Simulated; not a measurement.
# Hf3B2Ru: the cost of one run

Computed with an electronic-structure code (DFT PBE, scalar-relativistic, plane waves, PAW, unless a step's input says otherwise).

## Step 1: The structure to begin with

The structure is hexagonal, space group P6/mmm (No. 191). Conventional cell: a = 6.100 Å, b = 6.100 Å, c = 3.143 Å, α = 90.00°, β = 90.00°, γ = 120.00°. Hf (site symmetry mmm) is surrounded by 4 B at 2.36 Å. B (site symmetry -6m2) is surrounded by 6 Hf at 2.36 Å and 3 Ru at 3.52 Å. Ru (site symmetry 6/mmm) is surrounded by 2 Ru at 3.14 Å and 12 Hf at 3.43 Å and 6 B at 3.52 Å.

As a file:

```xyz
6
Lattice="6.0999 0.0000 0.0000 -3.0499 5.2827 0.0000 0.0000 0.0000 3.1432" Properties=species:S:1:pos:R:3 pbc="T T T"
Hf   -1.5250    2.6413    1.5716
Hf    3.0499    0.0000    1.5716
Hf    1.5250    2.6413    1.5716
B     3.0499    1.7609    0.0000
B     0.0000    3.5218    0.0000
Ru    0.0000    0.0000    0.0000
```

The cell was relaxed beforehand at this level, from a database cell with other species swapped in; it needn't be the stable form of this composition. At a tolerance of 0.05 Å it has space group P6/mmm (No. 191); it has 16.88 Å³/atom, an uncorrected energy of +0.26 eV/atom over the elements.

## Step 2: Bands, states and charges

Contents of input.yaml:

```yaml
crystal:
  lattice:
    - [6.0998815601, 0.0, 0.0]
    - [-3.04994078, 5.2826523911, 0.0]
    - [0.0, 0.0, 3.1432153266]
  atoms:
    - { symbol: Hf, position: [0.0, 0.5, 0.5] }
    - { symbol: Hf, position: [0.5, 0.0, 0.5] }
    - { symbol: Hf, position: [0.5, 0.5, 0.5] }
    - { symbol: B, position: [0.6666666667, 0.3333333333, 0.0] }
    - { symbol: B, position: [0.3333333333, 0.6666666667, 0.0] }
    - { symbol: Ru, position: [0.0, 0.0, 0.0], spin: 1.59 }
basis:
  ecutwfc: 420
kpoints:
  mp_grid: { grid: [6, 6, 12] }
  band_path:
    path:
      - [[0.0, 0.0, 0.0], [0.5, 0.0, 0.0], [0.33333333, 0.33333333, 0.0], [0.0, 0.0, 0.0], [0.0, 0.0, 0.5], [0.5, 0.0, 0.5], [0.33333333, 0.33333333, 0.5], [0.0, 0.0, 0.5]]
      - [[0.5, 0.0, 0.5], [0.5, 0.0, 0.0]]
      - [[0.33333333, 0.33333333, 0.5], [0.33333333, 0.33333333, 0.0]]
    npoints: 14
hamiltonian:
  xc: pbe
scf:
  occupations: { method: gaussian, width: 0.1 }
  n_extra_bands: 15
output:
  forces: true
  stress: true
  eigenvalues: true
  populations: true
  dos: { projected: true, de: 0.02, nscf_kmesh: { grid: [8, 8, 15] } }
  bader: true
  write_density: true
  write_potential: true
  elf: true
  volumetric_format: npy
magnetization:
  spin_polarized: true
checkpoint:
  read: start.run
  write: ck
  compress: false
  write_wavefunctions: false
  write_every: 100000
```

Run with:

```sh
$ dft run input.yaml --threads 1 --pin off --max-ram 2560MiB --backend cpu --events-out ev --progress --plain --runs-dir out
```

What time and memory should one allow on 1 thread of Intel Xeon at 2.50GHz (Skylake/Cascade Lake), shared host?

About 5.2 min, with a peak of 0.97 GiB.
